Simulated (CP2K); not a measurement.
**CH6OSn (SMILES [CH3][SnH2][OH]): MNDO**

We compute energy and gradient of CH6OSn. 

Program for the calculation: CP2K 2026.2.

### 1 Starting point

CH6OSn has 9 atoms, charge 0, and is taken as a singlet. As SMILES, `[CH3][SnH2][OH]`. The C1–H5 distance was set to 1.461 Å, away from the relaxed value.

Bond lengths: C1–Sn2 2.159 Å, Sn2–O3 1.957 Å, C1–H4 1.085 Å, C1–H6 1.086 Å, Sn2–H7 1.688 Å, Sn2–H8 1.666 Å, O3–H9 0.954 Å. Angles: C1–Sn2–O3 108.1°, C1–Sn2–H7 114.2°, C1–Sn2–H8 116.6°, O3–Sn2–H7 107.1°, O3–Sn2–H8 99.7°, Sn2–C1–H4 109.2°, Sn2–C1–H6 109.9°, Sn2–O3–H9 117.5°, H7–Sn2–H8 109.6°, H4–C1–H6 108.9°. A long bond or contact: C1–H5 1.461 Å.

### 2 Energy and forces at MNDO

The input, molecule.xyz:

```xyz
9

C     -0.644650     1.003393    -0.113538
Sn     0.432830    -0.854487     0.104692
O      0.368770    -1.377417     1.989382
H     -1.657540     0.873943     0.254102
H     -0.696410     1.418740    -1.513820
H     -0.157680     1.782643     0.464882
H      2.061440    -0.766727    -0.332198
H     -0.258840    -2.204047    -0.583938
H      0.659440    -0.737537     2.634862
```

The input, job.inp:

```
&GLOBAL
  PROJECT_NAME job
  RUN_TYPE ENERGY_FORCE
  PRINT_LEVEL MEDIUM
&END GLOBAL
&FORCE_EVAL
  METHOD Quickstep
  &DFT
    CHARGE 0
    MULTIPLICITY 1
    # Quickstep
    &QS
      METHOD MNDO
      EPS_DEFAULT 1.0E-10
      &SE
        &COULOMB
          CUTOFF [angstrom] 50
          RC_RANGE [angstrom] 0
        &END COULOMB
        &EXCHANGE
          CUTOFF [angstrom] 50
          RC_RANGE [angstrom] 0
        &END EXCHANGE
      &END SE
    &END QS
    # isolated system
    &POISSON
      PERIODIC NONE
      POISSON_SOLVER ANALYTIC
    &END POISSON
    &SCF
      SCF_GUESS ATOMIC
      EPS_SCF 1.0E-07
      MAX_SCF 80
      &DIAGONALIZATION
        ALGORITHM STANDARD
      &END DIAGONALIZATION
      &MIXING
        METHOD DIRECT_P_MIXING
        ALPHA 0.4
      &END MIXING
    &END SCF
    # extra output
    &PRINT
      &MOMENTS
        PERIODIC F
        REFERENCE COM
        MAX_MOMENT 1
      &END MOMENTS
      &MO ON
        ENERGIES T
        OCCUPATION_NUMBERS T
        NDIGITS 6
        &EACH
          QS_SCF 0
        &END EACH
        ADD_LAST NUMERIC
      &END MO
      &HIRSHFELD OFF
      &END HIRSHFELD
    &END PRINT
  &END DFT
  # structure
  &SUBSYS
    # box in angstrom
    &CELL
      ABC [angstrom] 15.7 16 16.1
      PERIODIC NONE
    &END CELL
    &TOPOLOGY
      COORD_FILE_NAME molecule.xyz
      COORD_FILE_FORMAT XYZ
      &CENTER_COORDINATES
      &END CENTER_COORDINATES
    &END TOPOLOGY
  &END SUBSYS
  &PRINT
    &FORCES ON
    &END FORCES
  &END PRINT
&END FORCE_EVAL
```

Launch:

```bash
OMP_NUM_THREADS=1 cp2k.psmp -i job.inp > job.out 2>&1
```

Log:

```text
CP2K| version string:                                       CP2K version 2026.2
[...]
 GLOBAL| Method name                                                        CP2K
[...]
 GLOBAL| Run type                                                   ENERGY_FORCE
[...]
                             - Atoms:                                          9
[...]
                             - Spherical basis functions:                     18
[...]
 Number of electrons:                                                         20
[...]
     1 P_Mix/Diag. 0.40E+00    0.0     0.83674806       -18.2003081885 -1.82E+01
[...]
    23 DIIS/Diag.  0.46E-07    0.0     0.00000002       -23.0814448383  7.11E-15
  *** SCF run converged in    23 steps ***
  Core-core repulsion energy [eV]:                            902.46547264077151
  Core Hamiltonian energy [eV]:                              -986.40592256263778
  Two-electron integral energy [eV]:                        -1088.27521107337657
  Electronic energy [eV]:                                   -1530.54352809932607
  Total energy [eV]:                                         -628.07805545855456
  Atomic reference energy [eV]:                               628.81111002456316
  Heat of formation [kcal/mol]:                                16.90464122218520
[...]
 SE_DIPOLE| Moment [Debye]         -0.05259088      -2.07802871       0.95684430
 SE_DIPOLE| Derivative [a.u.]       0.00000000       0.00000000       0.00000000
 ENERGY| Total FORCE_EVAL ( QS ) energy [hartree]            -23.081444838286931
 FORCES| Atomic forces [hartree/bohr]
 FORCES|   Atom     x               y               z               |f|
 FORCES|      1  1.22155386E-02  2.40641732E-03 -1.02025003E-01   1.02781864E-01
 FORCES|      2  2.61159746E-03  1.26129285E-02 -3.20051663E-02   3.44998127E-02
 FORCES|      3  5.47939525E-03  9.64499662E-03  2.92678781E-02   3.12994955E-02
 FORCES|      4 -7.94747196E-03 -2.00376705E-03 -5.99157209E-03   1.01526513E-02
 FORCES|      5  5.08614645E-03 -3.63702370E-02  1.18578372E-01   1.24134981E-01
 FORCES|      6  6.69561640E-03  6.05464085E-03 -4.03045635E-03   9.88607774E-03
 FORCES|      7 -2.64336280E-02 -5.75522170E-05  7.49691065E-03   2.74762383E-02
 FORCES|      8  7.92180777E-03  2.01291621E-02  6.75454747E-03   2.26619089E-02
 FORCES|      9 -5.62900200E-03 -1.24165891E-02 -1.80455102E-02   2.26163169E-02
 FORCES| Sum     1.38777878E-17 -1.38777878E-16 -3.60822483E-16
 FORCES| Total atomic force                                       3.86839446E-16
[...]
```

Run time: 0.97 s. Hardware: 1 thread of Intel Xeon 6975P-C (Granite Rapids), shared host; peak memory 0.18 GiB.

### 3 Summary of results

Level: MNDO.

| quantity | value |
| --- | --- |
| total energy | -23.08144 Eh |
| dipole moment | 2.29 D |
| HOMO energy | -10.76 eV |
| heat of formation at this unrelaxed shape | 16.9 kcal/mol |
| largest force on an atom | 6.383 eV/Å |

**Reading.** Mulliken charges run from -0.47 on O3 to +0.37 on Sn2.
